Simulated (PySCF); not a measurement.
# One shape, several levels: AlGeH4F (SMILES [F][AlH][GeH3])

Aim: a comparison of 6 runs (HF/STO-3G, HF/pcseg-1, B3LYP/6-31G*, PBE0/def2-SVP, M06-2X/def2-SVPD) of AlGeH4F. 

The calculation is run with PySCF 2.14.0.

1 further run of the same task is left out (set aside as unsound or not needed).

### Step 1. Starting point

AlGeH4F has 7 atoms, charge 0, and is taken as a singlet. As SMILES, `[F][AlH][GeH3]`. The coordinates come from a PBE0-D4/def2-TZVP relaxation.

Bond lengths: F1–Al2 1.652 Å, Al2–Ge3 2.469 Å, Al2–H4 1.581 Å, Ge3–H5 1.542 Å, Ge3–H6 1.538 Å, Ge3–H7 1.540 Å. Angles: F1–Al2–Ge3 116.9°, F1–Al2–H4 116.2°, Ge3–Al2–H4 126.9°, Al2–Ge3–H5 110.5°, Al2–Ge3–H6 112.6°, Al2–Ge3–H7 111.5°, H5–Ge3–H6 107.3°, H5–Ge3–H7 106.7°, H6–Ge3–H7 107.9°.

### Step 2. Energy and gradient at HF/STO-3G (run 1)

Input file job.py:

```python
import pyscf.grad
from pyscf import gto, scf

mol = gto.M(
    atom='''
F     -2.002000    -1.487800     0.716500
Al    -0.491500    -1.327100     0.066600
Ge     0.428200     0.960300    -0.065100
H      0.204000    -2.659900    -0.422600
H      0.095700     1.599200    -1.428000
H     -0.136400     1.887000     1.024800
H      1.963300     0.960200     0.062300
''',
    verbose=4,
    charge=0,
    basis='sto-3g',
    max_memory=1860,
)

mf = scf.RHF(mol)
mf.conv_tol = 1e-10
mf.kernel()
if not mf.converged:
    mf = mf.newton().run(mf.mo_coeff, mf.mo_occ)

energy = mf.e_tot
print(f'total energy: {energy:.8f} hartree')
grad = mf.Gradients().kernel()
dip = mf.dip_moment()
pop, q = mf.mulliken_pop()
```

Launch:

```console
$ OMP_NUM_THREADS=1 python job.py
```

The program printed:

```text
PySCF version 2.14.0

[... 59 lines left out ...]
converged SCF energy = -2391.18893512267
total energy: -2391.18893512 hartree
[... 13 lines left out ...]
Dipole moment(X, Y, Z, Debye):  0.47279, -0.74008, -0.23742
[... 44 lines left out ...]
charge of    6H =     -0.13675
```

It took 5.7 s on 1 thread of Intel Xeon at 2.50GHz (Skylake/Cascade Lake), shared host; peak memory 0.12 GiB.

### Step 3. Energy and gradient at HF/pcseg-1 (run 2)

Input file job.py:

```python
# [F][AlH][GeH3]
import pyscf.grad
from pyscf import gto, scf

mol = gto.M(
    atom='''
F       -2.002000      -1.487800       0.716500
Al      -0.491500      -1.327100       0.066600
Ge       0.428200       0.960300      -0.065100
H        0.204000      -2.659900      -0.422600
H        0.095700       1.599200      -1.428000
H       -0.136400       1.887000       1.024800
H        1.963300       0.960200       0.062300
''',
    spin=0,
    charge=0,
    basis='pcseg-1',
    max_memory=1860,
    verbose=3,
)

mf = scf.RHF(mol)
mf.conv_tol = 1e-10
mf.kernel()
if not mf.converged:
    mf = mf.newton().run(mf.mo_coeff, mf.mo_occ)

etot = mf.e_tot
print(f'total energy: {etot:.8f} hartree')
grad = mf.Gradients().kernel()
dip = mf.dip_moment()
pop, q = mf.mulliken_pop()
```

Launch:

```console
$ OMP_NUM_THREADS=1 python job.py
```

The program printed:

```text
converged SCF energy = -2418.79312413912
total energy: -2418.79312414 hartree
[... 10 lines left out ...]
Dipole moment(X, Y, Z, Debye):  1.44982, -0.05023, -0.59305
[... 87 lines left out ...]
charge of    6H =     -0.00779
```

It took 29 s on 1 thread of Intel Xeon at 2.50GHz (Skylake/Cascade Lake), shared host; peak memory 0.16 GiB.

### Step 4. Energy and forces at B3LYP/6-31G(d) (spherical functions) (run 3)

Input file start.xyz:

```xyz
7

F     -2.002000    -1.487800     0.716500
Al    -0.491500    -1.327100     0.066600
Ge     0.428200     0.960300    -0.065100
H      0.204000    -2.659900    -0.422600
H      0.095700     1.599200    -1.428000
H     -0.136400     1.887000     1.024800
H      1.963300     0.960200     0.062300
```

Input file input.py:

```python
import pyscf.grad
from pyscf import gto, dft

system = gto.M(
    atom='start.xyz',
    charge=0,
    verbose=4,
    max_memory=1860,
    spin=0,
    basis='6-31g*',
)

mf = dft.RKS(system, xc='b3lyp')
mf.conv_tol = 1e-10
mf.grids.level = 5
mf.kernel()
if not mf.converged:
    mf = mf.newton().run(mf.mo_coeff, mf.mo_occ)

e_final = mf.e_tot
print(f'total energy: {e_final:.8f} hartree')
grad = mf.Gradients().kernel()
mf.analyze()
```

Launch:

```console
$ OMP_NUM_THREADS=1 python input.py
```

The program printed:

```text
PySCF version 2.14.0

[... 101 lines left out ...]
MO #2   energy= -56.0665369531286  occ= 2
[... 9 lines left out ...]
MO #12  energy= -4.16261162240867  occ= 2
[... 9 lines left out ...]
MO #22  energy= -0.557675175647759 occ= 2
[... 9 lines left out ...]
MO #32  energy= 0.00438557792932137 occ= 0
[... 9 lines left out ...]
MO #42  energy= 0.230992506594571  occ= 0
[... 9 lines left out ...]
MO #52  energy= 0.63079951984226   occ= 0
[... 9 lines left out ...]
MO #62  energy= 1.77314847688141   occ= 0
[... 9 lines left out ...]
MO #72  energy= 3.46617403798792   occ= 0
[... 82 lines left out ...]
Dipole moment(X, Y, Z, Debye):  1.01057, -0.00923, -0.41816
```

It took 71 s on 1 thread of Intel Xeon at 2.50GHz (Skylake/Cascade Lake), shared host; peak memory 0.71 GiB.

Runs 4 to 5 aren't shown in full; the table further down has their settings and results.

### Step 5. Energy and gradient at M06-2X/def2-SVPD (run 6)

Input file job.py:

```python
# [F][AlH][GeH3]
import pyscf.grad
from pyscf import gto, dft

mol = gto.M(
    atom='''
F     -3.783232    -2.811535     1.353989
Al    -0.928800    -2.507856     0.125856
Ge     0.809181     1.814704    -0.123021
H      0.385504    -5.026483    -0.798598
H      0.180847     3.022050    -2.698529
H     -0.257759     3.565913     1.936591
H      3.710099     1.814515     0.117730
''',
    spin=0,
    basis='def2-svpd',
    unit='bohr',
    max_memory=1860,
    verbose=3,
)

mf = dft.RKS(mol, xc='m06-2x')
mf.conv_tol = 1e-10
mf.grids.level = 5
mf.kernel()
if not mf.converged:
    mf = mf.newton().run(mf.mo_coeff, mf.mo_occ)

e_final = mf.e_tot
print('E = %.10f Eh' % e_final)
grad = mf.Gradients().kernel()
dip = mf.dip_moment()
pop, q = mf.mulliken_pop()
```

Launch:

```console
$ OMP_NUM_THREADS=1 python job.py
```

The program printed:

```text
converged SCF energy = -2421.27564495968
[... 11 lines left out ...]
Dipole moment(X, Y, Z, Debye):  1.27737,  0.10503, -0.50985
[... 125 lines left out ...]
charge of    6H =      0.08670
```

Wall time 2.3 min (1 thread of Intel Xeon at 2.50GHz (Skylake/Cascade Lake), shared host); peak memory 1.2 GiB.

### Step 6. All runs side by side

```tsv
run	level	integration grid	Cartesian functions	energy (Eh)	dipole moment (D)	HOMO energy (eV)	LUMO energy (eV)	wall time
1	HF/STO-3G	–	no	-2391.188935	0.91	-7.53	8.43	5.7 s
2	HF/pcseg-1	–	no	-2418.793124	1.57	-10.54	0.83	29 s
3	B3LYP/6-31G* (spherical functions)	5	no	-2421.504195	1.09	-7.52	-1.71	71 s
4	B3LYP/6-31G* (Cartesian functions)	5	yes	-2421.512018	1.09	-7.52	-1.72	65 s
5	PBE0/def2-SVP	5	no	-2420.845345	1.14	-7.83	-1.65	64 s
6	M06-2X/def2-SVPD	5	no	-2421.275645	1.38	-8.90	-1.17	2.3 min
```

### Step 7. What came out

| quantity | value |
| --- | --- |
| run 6: total energy | -2421.27564 Eh |
| run 6: dipole moment | 1.38 D |
| run 6: HOMO energy | -8.90 eV |
| run 6: LUMO energy | -1.17 eV |
| run 6: HOMO–LUMO gap | 7.72 eV |
| run 6: largest force on an atom | 0.769 eV/Å |

**Reading.** The dipole moment (its size) runs from 0.91 D (HF/STO-3G) to 1.57 D (HF/pcseg-1). The HOMO–LUMO gap runs from 5.81 eV (B3LYP/6-31G*) to 15.96 eV (HF/STO-3G). The two ends differ in method and basis. Totals of different functionals can't be ranked against each other. In run 1 the basis is minimal, so the values are rough. All runs together took 6.2 min, the longest 2.3 min.
